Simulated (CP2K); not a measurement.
**GFN1-xTB run of CH2GaNO (GaH2(NCO))**

Aim: the energy change on altering one bond length of CH2GaNO (GaH2(NCO)) at GFN1-xTB, from 2 runs. 

Program for the calculation: CP2K 2026.2.

2 further runs of the same task are left out: 2 set aside as unsound or not needed.

## (1) The structure to begin with

CH2GaNO has 6 atoms, charge 0, and is taken as a singlet. SMILES: `[H][Ga]([H])[N]=C=O`. Geometry: a GFN2-xTB relaxation, a rough one for these elements and not checked as a minimum.

Bond lengths: Ga1–N4 1.821 Å, N4–C5 1.197 Å, C5–O6 1.155 Å, Ga1–H2 1.546 Å, Ga1–H3 1.545 Å. Angles: Ga1–N4–C5 178.4°, N4–C5–O6 179.9°, H2–Ga1–N4 116.8°, H3–Ga1–N4 116.6°, H2–Ga1–H3 126.6°.

## (2) A single-point energy at GFN1-xTB

Input file calc.inp:

```
&GLOBAL
  PROJECT_NAME calc
  RUN_TYPE ENERGY
  PRINT_LEVEL MEDIUM
&END GLOBAL

&FORCE_EVAL
  METHOD Quickstep
  &DFT
    &QS
      METHOD XTB
      EPS_DEFAULT 1.0E-10
      &XTB
        GFN_TYPE TBLITE
        &TBLITE
          METHOD GFN1
        &END TBLITE
        CHECK_ATOMIC_CHARGES F
      &END XTB
    &END QS
    &POISSON
      PERIODIC NONE
      POISSON_SOLVER ANALYTIC
    &END POISSON
    &SCF
      SCF_GUESS ATOMIC
      EPS_SCF 1.0E-07
      MAX_SCF 150
      ADDED_MOS 4
      &DIAGONALIZATION
        ALGORITHM STANDARD
      &END DIAGONALIZATION
      &MIXING
        METHOD DIRECT_P_MIXING
        ALPHA 0.4
      &END MIXING
    &END SCF
    &PRINT
      &MOMENTS
        PERIODIC F
        REFERENCE COM
        MAX_MOMENT 1
      &END MOMENTS
      &MO ON
        ENERGIES T
        OCCUPATION_NUMBERS T
        NDIGITS 6
        &EACH
          QS_SCF 0
        &END EACH
        ADD_LAST NUMERIC
      &END MO
      &HIRSHFELD OFF
      &END HIRSHFELD
    &END PRINT
  &END DFT
  &SUBSYS
    &CELL
      ABC 15.6 16.9 12.1
      PERIODIC NONE
    &END CELL
    &COORD
      UNIT bohr
      Ga     1.1981808     2.0799838    -0.0013417
      H      4.1122519     1.9032755     0.0909714
      H     -0.3975795     4.5250059    -0.0604334
      N     -0.5343768    -0.8923854    -0.0404590
      C     -1.6496742    -2.8599682    -0.0091274
      O     -2.7288023    -4.7559304     0.0203712
    &END COORD
    &TOPOLOGY
      &CENTER_COORDINATES
      &END CENTER_COORDINATES
    &END TOPOLOGY
  &END SUBSYS
&END FORCE_EVAL
```

Started as:

```
$ OMP_NUM_THREADS=1 cp2k.psmp -i calc.inp > calc.out 2>&1
```

Log, cut to the lines that bear on the results:

```text
CP2K| version string:                                       CP2K version 2026.2
[...]
 GLOBAL| Method name                                                        CP2K
[...]
 GLOBAL| Run type                                                         ENERGY
[...]
                             - Atoms:                                          6
[...]
                             - Spherical basis functions:                     25
[...]
 Number of electrons:                                                         20
[...]
  *** SCF run converged in    13 steps ***
[...]
  Fermi energy:                                                -0.25758838609553
[...]
 TB_DIPOLE| Moment [Debye]          2.05949537       3.56608200       0.00058296
 TB_DIPOLE| Derivative [a.u.]       0.00000000       0.00000000       0.00000000
[...]
 ENERGY| Total FORCE_EVAL ( QS ) energy [hartree]            -12.426629562284816
[...]
```

It took 0.22 s on 1 thread of Arm Neoverse V2, shared host.

## (3) The distorted shape

Input file run.inp:

```
&FORCE_EVAL
   METHOD Quickstep
   &DFT
      &QS
         METHOD XTB
         EPS_DEFAULT 1.0E-10
         &XTB
            GFN_TYPE TBLITE
            &TBLITE
               METHOD GFN1
            &END TBLITE
            CHECK_ATOMIC_CHARGES F
         &END XTB
      &END QS
      # no periodic images
      &POISSON
         PERIODIC NONE
         POISSON_SOLVER ANALYTIC
      &END POISSON
      # SCF settings
      &SCF
         SCF_GUESS ATOMIC
         EPS_SCF 1.0E-07
         MAX_SCF 150
         ADDED_MOS 4
         &DIAGONALIZATION
            ALGORITHM STANDARD
         &END DIAGONALIZATION
         &MIXING
            METHOD DIRECT_P_MIXING
            ALPHA 0.4
         &END MIXING
      &END SCF
      # extra output
      &PRINT
         &MOMENTS
            PERIODIC F
            REFERENCE COM
            MAX_MOMENT 1
         &END MOMENTS
         &MO ON
            ENERGIES T
            OCCUPATION_NUMBERS T
            NDIGITS 6
            &EACH
               QS_SCF 0
            &END EACH
            ADD_LAST NUMERIC
         &END MO
         &HIRSHFELD OFF
         &END HIRSHFELD
      &END PRINT
   &END DFT
   &SUBSYS
      &CELL
         ABC 15.7 17.1 12.1
         PERIODIC NONE
      &END CELL
      &COORD
         UNIT bohr
         Ga     1.3714347     2.3772188     0.0025700
         H      4.2855058     2.2005105     0.0948831
         H     -0.2243256     4.8222409    -0.0565217
         N     -0.5343768    -0.8923854    -0.0404590
         C     -1.6496742    -2.8599682    -0.0091274
         O     -2.7288023    -4.7559304     0.0203712
      &END COORD
      &TOPOLOGY
         &CENTER_COORDINATES
         &END CENTER_COORDINATES
      &END TOPOLOGY
   &END SUBSYS
&END FORCE_EVAL
&GLOBAL
   PROJECT_NAME run
   RUN_TYPE ENERGY
   PRINT_LEVEL MEDIUM
&END GLOBAL
```

Started as:

```
$ OMP_NUM_THREADS=1 cp2k.psmp -i run.inp > run.out 2>&1
```

Log, cut to the lines that bear on the results:

```text
CP2K| version string:                                       CP2K version 2026.2
[...]
 GLOBAL| Method name                                                        CP2K
[...]
 GLOBAL| Run type                                                         ENERGY
[...]
                             - Atoms:                                          6
[...]
                             - Spherical basis functions:                     25
[...]
 Number of electrons:                                                         20
[...]
  *** SCF run converged in    13 steps ***
[...]
  Fermi energy:                                                -0.25600147265275
[...]
 TB_DIPOLE| Moment [Debye]          2.48939748       4.30773620       0.00703211
 TB_DIPOLE| Derivative [a.u.]       0.00000000       0.00000000       0.00000000
[...]
 ENERGY| Total FORCE_EVAL ( QS ) energy [hartree]            -12.423022362188608
[...]
```

Wall time 0.22 s (1 thread of Arm Neoverse V2, shared host).

## (4) What came out

At GFN1-xTB:

```
                                                          quantity         value
                                         first shape: total energy  -12.42663 Eh
            first shape: dipole moment (from atomic charges alone)        4.12 D
                                          first shape: HOMO energy     -12.12 eV
                                          first shape: LUMO energy      -6.11 eV
                                        first shape: HOMO–LUMO gap       6.01 eV
                                     distorted shape: total energy  -12.42302 Eh
        distorted shape: dipole moment (from atomic charges alone)        4.98 D
                                      distorted shape: HOMO energy     -11.94 eV
                                      distorted shape: LUMO energy      -6.06 eV
                                    distorted shape: HOMO–LUMO gap       5.87 eV
energy change with the Ga1–N4 bond stretched from 1.821 to 2.003 Å      0.098 eV
```

What this shows: With the Ga1–N4 bond stretched from 1.821 to 2.003 Å the energy rises by 0.10 eV (2.3 kcal/mol). The first shape isn't relaxed at this level, so the change isn't measured from a minimum. The dipole (first shape) comes from point charges on the atoms alone, without atomic dipoles, so it is partial. The dipole (distorted shape) comes from point charges on the atoms alone, without atomic dipoles, so it is partial.
